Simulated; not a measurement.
**B2SbN: a single-point run**

The task is a single-point run on B2SbN. The structure is shown as the input types it. The cell is built on a prototype (ordering on zincblende) and needn't be the phase found in nature.

Program: an electronic-structure code. Level of theory: density functional or hybrid calculation with the settings of its input, plane waves (as first typed). These are calculated values, not measurements.

### 1 Starting point

Symmetry: R3m, No. 160, trigonal system. Conventional cell: a = 3.248 Å, b = 3.248 Å, c = 15.968 Å, α = 90.00°, β = 90.00°, γ = 120.00°. N (site symmetry 3m) has 1 B at 1.53 Å as nearest neighbours. Sb (site symmetry 3m) is surrounded by 4 B at 2.15 to 2.26 Å. B (site symmetry 3m) has 3 N at 1.94 Å and 1 Sb at 2.26 Å as nearest neighbours. Around B (site symmetry 3m) lie 1 N at 1.53 Å and 3 Sb at 2.15 Å.

Structure file:

```cif
data_structure
_symmetry_space_group_name_H-M 'R3m:H'
_symmetry_Int_Tables_number 160
_cell_length_a 3.2475
_cell_length_b 3.2475
_cell_length_c 15.9684
_cell_angle_alpha 90.000
_cell_angle_beta 90.000
_cell_angle_gamma 120.000
_cell_volume 145.85
loop_
_atom_site_label
_atom_site_type_symbol
_atom_site_symmetry_multiplicity
_atom_site_Wyckoff_symbol
_atom_site_fract_x
_atom_site_fract_y
_atom_site_fract_z
_atom_site_occupancy
N1 N 3 a 0.00000 0.00000 0.00597 1
Sb1 Sb 3 a 0.33333 0.66667 0.16710 1
B1 B 3 a 0.33333 0.66667 0.30862 1
B2 B 3 a 0.00000 0.00000 0.10165 1
```

### 2 Running it

The input, input.yaml:

```yaml
crystal:
  lattice:
    - [1.6237561298, 0.9374760386, 5.3228133991]
    - [-1.6237561298, 0.9374760386, 5.3228133991]
    - [0.0, -1.8749520772, 5.3228133991]
  atoms:
    - { symbol: "N", position: [0.0059703811, 0.0059703811, 0.0059703811] }
    - { symbol: Sb, position: [0.5004286975, 0.5004286975, 0.5004286975] }
    - { symbol: B, position: [0.6419502601, 0.6419502601, 0.6419502601] }
    - { symbol: B, position: [0.1016506613, 0.1016506613, 0.1016506613] }
kpoints:
  mp_grid: { grid: [6, 6, 6] }
hamiltonian:
  xc: pbe
scf:
  occupations: { method: methfessel_paxton, width: 1.5 }
  n_extra_bands: 5
output:
  forces: true
  stress: true
  eigenvalues: true
```

Command:

```bash
$ dft run input.yaml --threads 4 --pin off --max-ram 3686MiB --backend cpu --events-out ev --progress --plain --runs-dir out
```

What happens when this is run?

The run converged and reported no error. Convergence says nothing about whether the input makes sense.

In the input, scf.occupations.method is methfessel_paxton; scf.occupations.width is 1.5. The width is far wider than usual, so occupations near the Fermi level are blurred and the entropy term grows.

To check: set scf.occupations.method to fermi_dirac and scf.occupations.width to 0.02.

Cost: two timed runs behind this (inputs of 4 atoms) took 0.99 s of wall time each, on 4 threads of Arm Neoverse V1. Of these: PBE single point, 0.99 s. The hosts were shared, so the times are rough. The program was a development build.
